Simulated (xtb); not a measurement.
# GFN1-xTB run of CH7BS2Si (SMILES CSBS[SiH3])

Aim: an optimisation with harmonic vibrations of CH7BS2Si. 

The calculation is run with xtb 6.7.1.

16 further runs of the same task are left out: 16 set aside as unsound or not needed.

### 1 The structure to begin with

CH7BS2Si: 12 atoms, total charge 0, spin state singlet. SMILES: `CSBS[SiH3]`. The shape is that of a GFN2-xTB optimisation. This is one conformer, not always the lowest. The run starts from this shape.

Bond lengths: C1–S2 1.830 Å, S2–B3 1.774 Å, B3–S4 1.781 Å, S4–Si5 2.158 Å, C1–H6 1.085 Å, C1–H7 1.084 Å, C1–H8 1.084 Å, B3–H9 1.170 Å, Si5–H10 1.458 Å, Si5–H11 1.451 Å, Si5–H12 1.459 Å. Some angles: C1–S2–B3 102.2°, S2–B3–S4 120.2°, B3–S4–Si5 103.8°, S2–C1–H6 109.3°, S2–C1–H7 109.8°, S2–C1–H8 106.8°, S2–B3–H9 119.2°, S4–B3–H9 120.7°, S4–Si5–H10 108.6°, S4–Si5–H11 102.0°.

### 2 An optimisation with harmonic vibrations at GFN1-xTB

The input, start.xyz:

```xyz
12

C     -2.02223     1.65784     1.17429
S     -0.19933     1.63778     1.33558
B      0.25823     0.31081     0.25053
S      1.97420    -0.11174     0.02766
Si     1.91652    -1.81442    -1.29733
H     -2.29171     2.02949     0.19109
H     -2.41460     0.65815     1.32429
H     -2.39763     2.32710     1.94047
H     -0.58038    -0.28387    -0.30833
H      1.19661    -1.43749    -2.50814
H      3.32734    -2.06990    -1.52089
H      1.23297    -2.90374    -0.60922
```

On the command line:

```console
xtb start.xyz --gfn 1 --ohess vtight | tee start.out
```

Log:

```text
* xtb version 6.7.1
   ID    Z sym.   atoms
    1    6 C      1
    2   16 S      2, 4
    3    5 B      3
    4   14 Si     5
    5    1 H      6-12

           -------------------------------------------------
          |                Calculation Setup                |
           -------------------------------------------------

          program call               : xtb start.xyz --gfn 1 --ohess vtight
          coordinate file            : start.xyz
          omp threads                :                     1

           -------------------------------------------------
          |                 G F N 1 - x T B                 |
           -------------------------------------------------

      * Hamiltonian:
        H0-scaling (s, p, d)           1.850000    2.250000    2.000000
        zeta-weighting                 0.000000
      * Dispersion:
        s8                             2.400000
        a1                             0.630000
        a2                             5.000000
        s9                             0.000000
      * Repulsion:
        kExp                           1.500000
        rExp                           1.000000
      * Coulomb:
        alpha                          2.000000
        third order                    atomic
        anisotropic                    false
      * Halogen bond correction:
        rad-scale                      1.300000
        damping                        0.440000

          ...................................................
          :                      SETUP                      :
          :.................................................:
          :  # basis functions                  52          :
          :  # atomic orbitals                  49          :
          :  # shells                           27          :
          :  # electrons                        30          :
          :  # halogen bonds                     0          :
          :  max. iterations                   250          :
          :  Hamiltonian                  GFN1-xTB          :
          :  restarted?                      false          :
          :  GBSA solvation                  false          :
          :  PC potential                    false          :
          :  electronic temp.          300.0000000     K    :
          :  accuracy                    1.0000000          :
          :  -> integral cutoff          0.2500000E+02      :
          :  -> integral neglect         0.1000000E-07      :
          :  -> SCF convergence          0.1000000E-05 Eh   :
          :  -> wf. convergence          0.2000000E-04 e    :
          :  Broyden damping             0.4000000          :
          :  net charge                          0          :
          :  unpaired electrons                  0          :
          ...................................................

 iter      E             dE          RMSdq      gap      omega  full diag
   1    -16.7371659 -0.167372E+02  0.661E+00    4.82       0.0  T
   2    -16.7624660 -0.253000E-01  0.387E+00    4.73       1.0  T
   3    -16.7593336  0.313238E-02  0.111E+00    4.27       1.0  T
[... 7 lines of this table left out ...]
  11    -16.7673433 -0.254836E-10  0.187E-05    4.58    1543.9  T

   *** convergence criteria satisfied after 11 iterations ***

         #    Occupation            Energy/Eh            Energy/eV
      -------------------------------------------------------------
         1        2.0000           -0.8678311             -23.6149
       ...           ...                  ...                  ...
         9        2.0000           -0.4760838             -12.9549
        10        2.0000           -0.4728948             -12.8681
        11        2.0000           -0.4646641             -12.6442
[... 8 lines of this table left out ...]
        20                         -0.1596628              -4.3446
       ...                                ...                  ...
        49                          1.3928375              37.9010
      -------------------------------------------------------------
                  HL-Gap            0.1683355 Eh            4.5806 eV
             Fermi-level           -0.3274678 Eh           -8.9109 eV

 SCC (total)                   0 d,  0 h,  0 min,  0.014 sec
 SCC setup                      ...        0 min,  0.000 sec (  0.677%)
 Dispersion                     ...        0 min,  0.000 sec (  0.362%)
 classical contributions        ...        0 min,  0.000 sec (  0.144%)
 integral evaluation            ...        0 min,  0.003 sec ( 24.387%)
 iterations                     ...        0 min,  0.004 sec ( 29.879%)
 molecular gradient             ...        0 min,  0.006 sec ( 43.524%)
 printout                       ...        0 min,  0.000 sec (  0.956%)

[... 3 lines left out ...]
         :: total energy             -16.628244528072 Eh    ::
[... 38 lines left out ...]
          :   energy convergence         0.1000000E-06 Eh   :
          :   grad. convergence          0.2000000E-03 Eh/α :
[... 26 lines left out ...]
 * total energy  :   -16.6282445 Eh     change       -0.3119283E-11 Eh
[... 16 lines left out ...]
 * total energy  :   -16.6312928 Eh     change       -0.3048299E-02 Eh
[... 16 lines left out ...]
 * total energy  :   -16.6322664 Eh     change       -0.9735716E-03 Eh
[... 18 lines left out ...]
 * total energy  :   -16.6323828 Eh     change       -0.1163670E-03 Eh
[... 18 lines left out ...]
 * total energy  :   -16.6324898 Eh     change       -0.1070741E-03 Eh
[... 18 lines left out ...]
 * total energy  :   -16.6326218 Eh     change       -0.1319377E-03 Eh
[... 17 lines left out ...]
 * total energy  :   -16.6327023 Eh     change       -0.8054529E-04 Eh
[... 17 lines left out ...]
 * total energy  :   -16.6327764 Eh     change       -0.7411688E-04 Eh
[... 17 lines left out ...]
 * total energy  :   -16.6328615 Eh     change       -0.8510331E-04 Eh
[... 16 lines left out ...]
 * total energy  :   -16.6329304 Eh     change       -0.6887521E-04 Eh
[... 17 lines left out ...]
 * total energy  :   -16.6329822 Eh     change       -0.5176434E-04 Eh
[... 16 lines left out ...]
 * total energy  :   -16.6330196 Eh     change       -0.3744229E-04 Eh
[... 16 lines left out ...]
 * total energy  :   -16.6330486 Eh     change       -0.2897642E-04 Eh
[... 16 lines left out ...]
 * total energy  :   -16.6330726 Eh     change       -0.2396315E-04 Eh
[... 16 lines left out ...]
 * total energy  :   -16.6330904 Eh     change       -0.1781074E-04 Eh
[... 16 lines left out ...]
 * total energy  :   -16.6331025 Eh     change       -0.1216306E-04 Eh
[... 16 lines left out ...]
 * total energy  :   -16.6331101 Eh     change       -0.7518393E-05 Eh
[... 16 lines left out ...]
 * total energy  :   -16.6331145 Eh     change       -0.4473043E-05 Eh
[... 16 lines left out ...]
 * total energy  :   -16.6331169 Eh     change       -0.2366415E-05 Eh
[... 16 lines left out ...]
 * total energy  :   -16.6331182 Eh     change       -0.1292166E-05 Eh
[... 26 lines left out ...]
 * total energy  :   -16.6331186 Eh     change       -0.4583810E-06 Eh
[... 14 lines left out ...]
 * total energy  :   -16.6331187 Eh     change       -0.5782144E-07 Eh
[... 4 lines left out ...]
   *** GEOMETRY OPTIMIZATION CONVERGED AFTER 22 ITERATIONS ***
[... 2 lines left out ...]
 total energy gain   :        -0.0048742 Eh       -3.0586 kcal/mol
[... 15 lines left out ...]
 final structure:
[... 36 lines left out ...]
          |                Final Singlepoint                |
[... 19 lines left out ...]
          :  -> SCF convergence          0.1000000E-05 Eh   :
          :  -> wf. convergence          0.2000000E-04 e    :
[... 10 lines left out ...]
   *** convergence criteria satisfied after 3 iterations ***
[... 28 lines left out ...]
         :: total energy             -16.633118704205 Eh    ::
[... 84 lines left out ...]
 dipole moment from electron density (au)
[... 9 lines left out ...]
Refinement of some symmetry elements was terminated before convergence was reached.
[... 20 lines left out ...]
 * 5 distinct bonds (by element types)

   Z      Z             #   av. dist./Å        max./Å        min./Å
   1 H    5 B           1     1.1889312     1.1889312     1.1889312
   1 H    6 C           3     1.0875921     1.0881045     1.0869064
   1 H   14 Si          3     1.4522090     1.4532680     1.4501481
   5 B   16 S           2     1.7917421     1.8118019     1.7716823
  14 Si  16 S           1     2.0761814     2.0761814     2.0761814

           -------------------------------------------------
          |               Frequency Printout                |
           -------------------------------------------------
 projected vibrational frequencies (cm⁻¹)
eigval :       -0.00    -0.00    -0.00     0.00     0.00     0.00
eigval :       22.26    40.56    62.79    65.30   142.31   166.79
eigval :      255.76   559.33   566.19   623.26   693.67   763.87
eigval :      787.02   845.85   853.15   892.33   898.17   960.48
eigval :      973.80  1068.99  1323.95  1454.96  1457.59  2198.59
eigval :     2207.50  2225.03  2500.56  3048.45  3092.10  3108.87
 reduced masses (amu)
   1: 18.16   2: 20.51   3: 24.44   4: 26.26   5: 23.16   6: 26.20   7:  2.76   8:  9.15
   9: 15.33  10: 20.83  11: 12.11  12: 21.62  13: 21.73  14:  4.12  15:  6.91  16: 25.96
  17:  4.33  18: 16.00  19: 16.48  20:  3.49  21:  1.89  22:  2.93  23: 10.04  24:  3.16
  25:  5.23  26:  4.95  27:  2.78  28:  1.61  29:  1.60  30:  2.06  31:  1.53  32:  1.85
  33:  1.81  34:  1.25  35:  2.03  36:  2.00
 IR intensities (km·mol⁻¹)
   1:  0.96   2:  0.46   3:  0.19   4:  0.11   5:  0.09   6:  0.37   7:  0.02   8:  0.11
   9:  0.39  10:  0.02  11:  0.05  12:  1.99  13:  0.02  14:132.26  15:128.79  16: 84.92
  17: 42.33  18: 10.34  19:193.08  20:677.28  21:232.53  22:237.50  23: 37.20  24:  5.38
  25:  4.02  26:260.57  27:  2.32  28:  9.48  29:  9.40  30:357.94  31:144.71  32:244.15
  33:139.32  34: 14.60  35:  9.71  36:  6.46
 Raman intensities (Ä⁴*amu⁻¹)
   1:  0.00   2:  0.00   3:  0.00   4:  0.00   5:  0.00   6:  0.00   7:  0.00   8:  0.00
   9:  0.00  10:  0.00  11:  0.00  12:  0.00  13:  0.00  14:  0.00  15:  0.00  16:  0.00
  17:  0.00  18:  0.00  19:  0.00  20:  0.00  21:  0.00  22:  0.00  23:  0.00  24:  0.00
  25:  0.00  26:  0.00  27:  0.00  28:  0.00  29:  0.00  30:  0.00  31:  0.00  32:  0.00
  33:  0.00  34:  0.00  35:  0.00  36:  0.00
 output can be read by thermo (or use thermo option).
 writing <g98.out> molden fake output.
 recommended (thermochemical) frequency scaling factor: 1.0
           -------------------------------------------------
          |             Thermodynamic Functions             |
           -------------------------------------------------

c1  symmetry found (for desy threshold:  0.10E+00) used in thermo

          ...................................................
          :                      SETUP                      :
          :.................................................:
          :  # frequencies                          30      :
          :  # imaginary freq.                       0      :
          :  linear?                             false      :
          :  only rotor calc.                    false      :
          :  symmetry                               c1      :
          :  rotational number                       1      :
          :  scaling factor                  1.0000000      :
          :  rotor cutoff                   50.0000000 cm⁻¹ :
          :  imag. cutoff                  -20.0000000 cm⁻¹ :
          :.................................................:

    mode    ω/cm⁻¹     T·S(HO)/kcal·mol⁻¹    T·S(FR)/kcal·mol⁻¹   T·S(vib)
   ------------------------------------------------------------------------
       1     22.26    -1.91455 (  3.78%)    -1.29571 ( 96.22%)    -1.31911
       2     40.56    -1.55979 ( 30.22%)    -1.11824 ( 69.78%)    -1.25166
       3     62.79    -1.30215 ( 71.33%)    -0.98887 ( 28.67%)    -1.21232
       4     65.30    -1.27911 ( 74.42%)    -0.97727 ( 25.58%)    -1.20191
       5    142.31    -0.82666 ( 98.50%)    -0.74661 (  1.50%)    -0.82545
       6    166.79    -0.73684 ( 99.20%)    -0.69960 (  0.80%)    -0.73654
       7    255.76    -0.50403 ( 99.85%)    -0.57297 (  0.15%)    -0.50413
   ------------------------------------------------------------------------

   temp. (K)  partition function   enthalpy   heat capacity  entropy
                                   cal/mol     cal/K/mol   cal/K/mol   J/K/mol
 298.15  VIB  0.575E+04             3943.088     20.318     26.834
         ROT  0.330E+06              888.752      2.981     28.236
         INT  0.190E+10             4831.840     23.299     55.070
         TR   0.131E+28             1481.254      4.968     40.295
         TOT                        6313.0944    28.2673    95.3647   399.0060

       T/K    H(0)-H(T)+PV         H(T)/Eh          T*S/Eh         G(T)/Eh
   ------------------------------------------------------------------------
    298.15    0.100606E-01    0.871981E-01    0.453109E-01    0.418872E-01
   ------------------------------------------------------------------------

         :::::::::::::::::::::::::::::::::::::::::::::::::::::
         ::                  THERMODYNAMIC                  ::
         :::::::::::::::::::::::::::::::::::::::::::::::::::::
         :: total free energy         -16.591231464441 Eh   ::
         ::.................................................::
         :: total energy              -16.633118704205 Eh   ::
         :: zero point energy           0.077137538620 Eh   ::
         :: G(RRHO) w/o ZPVE           -0.035250298856 Eh   ::
         :: G(RRHO) contrib.            0.041887239764 Eh   ::
         :::::::::::::::::::::::::::::::::::::::::::::::::::::

optimized geometry written to: xtbopt.xyz

           -------------------------------------------------
          | TOTAL ENERGY              -16.633118704205 Eh   |
          | TOTAL ENTHALPY            -16.545920609258 Eh   |
          | TOTAL FREE ENERGY         -16.591231464441 Eh   |
          | GRADIENT NORM               0.000038267603 Eh/α |
          | HOMO-LUMO GAP               4.505275054968 eV   |
           -------------------------------------------------

------------------------------------------------------------------------
------------------------------------------------------------------------
 total:
 * wall-time:     0 d,  0 h,  0 min,  0.863 sec
 *  cpu-time:     0 d,  0 h,  0 min,  0.863 sec
 * ratio c/w:     1.000 speedup
 SCF:
 * wall-time:     0 d,  0 h,  0 min,  0.014 sec
 *  cpu-time:     0 d,  0 h,  0 min,  0.014 sec
 * ratio c/w:     1.000 speedup
 ANC optimizer:
 * wall-time:     0 d,  0 h,  0 min,  0.208 sec
 *  cpu-time:     0 d,  0 h,  0 min,  0.208 sec
 * ratio c/w:     1.000 speedup
 analytical hessian:
 * wall-time:     0 d,  0 h,  0 min,  0.634 sec
 *  cpu-time:     0 d,  0 h,  0 min,  0.634 sec
 * ratio c/w:     1.000 speedup
```

Standard error:

```text
normal termination of xtb
```

It also wrote vibspectrum:

```text
$vibrational spectrum
#  mode     symmetry     wave number   IR intensity    selection rules
#                         cm**(-1)      (km*mol⁻¹)        IR
     1                      -0.00         0.00000          -
     2                      -0.00         0.00000          -
     3                      -0.00         0.00000          -
     4                       0.00         0.00000          -
     5                       0.00         0.00000          -
     6                       0.00         0.00000          -
     7        a             22.26         0.01998         YES
     8        a             40.56         0.10560         YES
     9        a             62.79         0.39408         YES
    10        a             65.30         0.01642         YES
    11        a            142.31         0.05356         YES
    12        a            166.79         1.99033         YES
    13        a            255.76         0.01734         YES
    14        a            559.33       132.25556         YES
    15        a            566.19       128.78512         YES
    16        a            623.26        84.91986         YES
    17        a            693.67        42.33023         YES
    18        a            763.87        10.34397         YES
    19        a            787.02       193.07501         YES
    20        a            845.85       677.28301         YES
    21        a            853.15       232.52745         YES
    22        a            892.33       237.49688         YES
    23        a            898.17        37.20379         YES
    24        a            960.48         5.37986         YES
    25        a            973.80         4.01531         YES
    26        a           1068.99       260.56648         YES
    27        a           1323.95         2.31912         YES
    28        a           1454.96         9.48222         YES
    29        a           1457.59         9.39895         YES
    30        a           2198.59       357.93573         YES
    31        a           2207.50       144.70610         YES
    32        a           2225.03       244.15433         YES
    33        a           2500.56       139.32085         YES
    34        a           3048.45        14.60028         YES
    35        a           3092.10         9.70555         YES
    36        a           3108.87         6.45883         YES
$end
```

It also wrote xtbopt.xyz:

```text
12
 energy: -16.633118704205 gnorm: 0.000038265927 xtb: 6.7.1
C           -1.99438448966282        1.78879155135564        1.30038944461630
S           -0.18626498980446        1.63016065930480        1.25011946738248
B            0.04669876717907        0.23602246926769        0.18196016828607
S            1.78162180617475       -0.20130743825973       -0.10336463948764
Si           1.99435724952379       -1.84962476629756       -1.34768046439558
H           -2.37522997797330        2.13064422010855        0.34014744913888
H           -2.46175728124111        0.84191440034925        1.56157848454439
H           -2.22495106767614        2.52793680175076        2.06319258678366
H           -0.86631537566929       -0.35465657857053       -0.29872748220911
H            1.42646162001223       -1.67137897500128       -2.67340464074911
H            3.43171742001372       -2.00293775486295       -1.46352532336875
H            1.42803631917598       -3.07555458909222       -0.81068505052388
```

It took 0.89 s on 1 thread of Intel Xeon 6975P-C (Granite Rapids), shared host.

### 3 What came out

Level: GFN1-xTB.

| quantity | value |
| --- | --- |
| total energy at the end | -16.63312 Eh |
| dipole moment | 2.23 D |
| HOMO energy | -11.37 eV |
| LUMO energy | -6.86 eV |
| HOMO–LUMO gap | 4.51 eV |
| dispersion energy | -12.60 kJ/mol |
| lowest harmonic wavenumber | 22 cm⁻¹ |
| highest harmonic wavenumber | 3109 cm⁻¹ |
| zero-point energy | 202.5 kJ/mol |

At the final geometry: Bond lengths: C1–S2 1.816 Å, S2–B3 1.772 Å, B3–S4 1.812 Å, S4–Si5 2.076 Å, C1–H6 1.088 Å, C1–H7 1.088 Å, C1–H8 1.087 Å, B3–H9 1.189 Å, Si5–H10 1.453 Å, Si5–H11 1.450 Å, Si5–H12 1.453 Å. Some angles: C1–S2–B3 102.5°, S2–B3–S4 114.3°, B3–S4–Si5 112.6°, S2–C1–H6 110.6°, S2–C1–H7 111.0°, S2–C1–H8 106.9°, S2–B3–H9 122.3°, S4–B3–H9 123.5°, S4–Si5–H10 114.2°, S4–Si5–H11 103.5°. All 30 modes are real, though the softest (22 cm⁻¹) is within numerical noise.
